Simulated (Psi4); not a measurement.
# GeNH5 (SMILES [NH2][GeH3]) at CCSD/aug-cc-pVDZ

Aim: the vertical ionisation energy of GeNH5 at CCSD/aug-cc-pVDZ, from 2 runs. 

The results are computed with Psi4 1.11.

## Step 1: Starting point

GeNH5 has 7 atoms, charge 0, and is taken as a singlet. As SMILES, `[NH2][GeH3]`. The coordinates come from a PBE0-D4/def2-TZVP relaxation.

Bond lengths: N1–Ge2 1.843 Å, N1–H3 1.011 Å, N1–H4 1.011 Å, Ge2–H5 1.536 Å, Ge2–H6 1.548 Å, Ge2–H7 1.536 Å. Angles: N1–Ge2–H5 106.8°, N1–Ge2–H6 114.5°, N1–Ge2–H7 106.9°, Ge2–N1–H3 113.7°, Ge2–N1–H4 113.6°, H5–Ge2–H6 108.8°, H5–Ge2–H7 111.1°, H6–Ge2–H7 108.7°, H3–N1–H4 108.0°.

## Step 2: The energy at CCSD/aug-cc-pVDZ

Input file run_ase.py:

```python
import numpy as np
from ase.calculators.psi4 import Psi4
from ase import Atoms

mol = Atoms(['N', 'Ge', 'H', 'H', 'H', 'H', 'H'], positions=[
    [-0.107500, -1.162200, -0.097000],
    [0.157800, 0.661500, -0.112100],
    [0.362800, -1.634300, 0.663400],
    [-1.082500, -1.429000, -0.075400],
    [-0.576500, 1.207700, -1.345800],
    [-0.365100, 1.397200, 1.145200],
    [1.672400, 0.891400, -0.224200],
])
calc = Psi4(atoms=mol, method='ccsd', basis='aug-cc-pVDZ', memory='1600MB', num_threads=1, charge=0, multiplicity=1, label='psi4-calc')
calc.psi4.set_options({'puream': True, 'e_convergence': 1e-09, 'd_convergence': 1e-08, 'scf_type': 'pk', 'num_frozen_docc': 10})
mol.calc = calc

print(f'energy: {mol.get_potential_energy():.6f} eV')
```

Launch:

```bash
$ python run_ase.py
```

psi4-calc.dat:

```text
[...]
  Running in c1 symmetry.
[...]
  Nuclear repulsion =  124.522805190793591
[...]
  Multiplicity = 1
[...]
  Nalpha       = 22
  Nbeta        = 22
[...]
    Number of basis functions: 104
[...]
   @RHF iter   1: -2131.98405599235639   -3.70659e+00   1.18622e-02 DIIS/ADIIS
[...]
   @RHF iter  11: -2132.70157748307929   -1.13687e-11   4.20666e-09 DIIS
[...]
    Orbital Energies [Eh]
    ---------------------
    Doubly Occupied:
       1A   -405.287625     2A    -52.188850     3A    -46.277824
       4A    -46.277798     5A    -46.277634     6A    -15.548818
       7A     -7.209510     8A     -5.184979     9A     -5.184562
      10A     -5.184174    11A     -1.654967    12A     -1.652926
      13A     -1.652673    14A     -1.648704    15A     -1.648435
      16A     -1.125037    17A     -0.726133    18A     -0.643986
      19A     -0.529835    20A     -0.476828    21A     -0.467230
      22A     -0.398632
[...]
  @RHF Final Energy: -2132.70157748307929
   => Energetics <=
    Nuclear Repulsion Energy =            124.5228051907935907
    One-Electron Energy =               -3219.9544466643401393
    Two-Electron Energy =                 962.7300639904673289
    Total Energy =                      -2132.7015774830792907
[...]
 Multipole Moments:
 ------------------------------------------------------------------------------------
     Multipole            Electronic (a.u.)      Nuclear  (a.u.)        Total (a.u.)
 ------------------------------------------------------------------------------------
 L = 1.  Multiply by 2.5417464519 to convert [e a0] to [Debye]
 Dipole X            :          0.7440314           -0.9554475           -0.2114162
 Dipole Y            :          4.0959510           -4.1238855           -0.0279346
 Dipole Z            :         -0.3196880            0.7258637            0.4061757
 Magnitude           :                                                    0.4587546
[...]
      * MP2 total energy                      = -2133.024595078546554
[...]
      * CCSD total energy                     = -2133.057634559741018
```

On the terminal:

```text
energy: -58043.454706 eV
```

Wall time 82 s (1 thread of AMD EPYC 7R43 (Zen 3), shared host); peak memory 0.91 GiB.

## Step 3: The doublet cation, same level

Input file calc.inp:

```
memory 1600 MB

molecule m {
  1 2
  N     -0.107500    -1.162200    -0.097000
  Ge     0.157800     0.661500    -0.112100
  H      0.362800    -1.634300     0.663400
  H     -1.082500    -1.429000    -0.075400
  H     -0.576500     1.207700    -1.345800
  H     -0.365100     1.397200     1.145200
  H      1.672400     0.891400    -0.224200
  units angstrom
  symmetry c1
  no_reorient
  no_com
}

set {
  basis aug-cc-pVDZ
  reference uhf
  puream true
  e_convergence 1e-09
  d_convergence 1e-08
  scf_type pk
  num_frozen_docc 10
  maxiter 200
}

energy("ccsd")
```

Launch:

```bash
$ psi4 -i calc.inp -o calc.out -n 1
```

calc.out:

```text
[...]
  Running in c1 symmetry.
[...]
  Nuclear repulsion =  124.522805190793591
[...]
  Multiplicity = 2
[...]
  Nalpha       = 22
  Nbeta        = 21
[...]
    Number of basis functions: 104
[...]
   @UHF iter   1: -2131.72936499576872   -3.45190e+00   1.14824e-02 ADIIS/DIIS
[...]
   @UHF iter  16: -2132.38824986953068   -7.73070e-12   5.34505e-09 DIIS
[...]
   @S^2 Observed:                7.637006867E-01
[...]
    Orbital Energies [Eh]
    ---------------------
    Alpha Occupied:
       1A   -405.518813     2A    -52.420928     3A    -46.510292
       4A    -46.509379     5A    -46.509255     6A    -15.952700
       7A     -7.441567     8A     -5.419704     9A     -5.414720
      10A     -5.414544    11A     -1.892252    12A     -1.885261
      13A     -1.884232    14A     -1.878254    15A     -1.878048
      16A     -1.529135    17A     -1.005396    18A     -1.001935
      19A     -0.904812    20A     -0.817253    21A     -0.676617
      22A     -0.672410
    Alpha Virtual:
      23A     -0.129838    24A     -0.084181    25A     -0.080763
[...]
  @UHF Final Energy: -2132.38824986953068
   => Energetics <=
    Nuclear Repulsion Energy =            124.5228051907935907
    One-Electron Energy =               -3208.6719907931919806
    Two-Electron Energy =                 951.7609357328677788
    Total Energy =                      -2132.3882498695306822
  UHF NO Occupations:
  HONO-2 :   20  A 1.9978612
  HONO-1 :   21  A 1.9971119
[...]
 Multipole Moments:
 ------------------------------------------------------------------------------------
     Multipole            Electronic (a.u.)      Nuclear  (a.u.)        Total (a.u.)
 ------------------------------------------------------------------------------------
 L = 1.  Multiply by 2.5417464519 to convert [e a0] to [Debye]
 Dipole X            :         -8.4353655            8.1413181           -0.2940475
 Dipole Y            :        -26.5760149           25.4462961           -1.1297188
 Dipole Z            :          8.0453739           -7.7535463            0.2918276
 Magnitude           :                                                    1.2032838
[...]
      * MP2 total energy                      = -2132.657972827893445
[...]
      * CCSD total energy                     = -2132.700767921517127
[...]
```

Wall time 3.1 min (1 thread of AMD EPYC 7R43 (Zen 3), shared host); peak memory 0.91 GiB.

## Step 4: Summary of results

Level: CCSD/aug-cc-pVDZ, 10 core orbitals frozen.

| quantity | value |
| --- | --- |
| singlet GeNH5: total energy | -2133.05763 Eh |
| singlet GeNH5: HOMO energy (Hartree–Fock orbitals) | -10.85 eV |
| singlet GeNH5: LUMO energy (Hartree–Fock orbitals) | 0.93 eV |
| singlet GeNH5: HOMO–LUMO gap (Hartree–Fock orbitals) | 11.78 eV |
| singlet GeNH5: correlation energy (10 core orbitals frozen) | -356.1 mEh |
| singlet GeNH5: T1 diagnostic | 0.009 |
| doublet cation: total energy | -2132.70077 Eh |
| doublet cation: HOMO energy (Hartree–Fock orbitals) (highest over α and β) | -18.25 eV |
| doublet cation: LUMO energy (Hartree–Fock orbitals) (lowest over α and β) | -6.66 eV |
| doublet cation: correlation energy (10 core orbitals frozen) | -312.5 mEh |
| doublet cation: ⟨S²⟩ of the reference determinant | 0.764 |
| doublet cation: T1 diagnostic | 0.033 |
| vertical ionisation energy (to the doublet cation) | 9.711 eV |

In words: The vertical ionisation energy comes to 9.71 eV (224 kcal/mol).
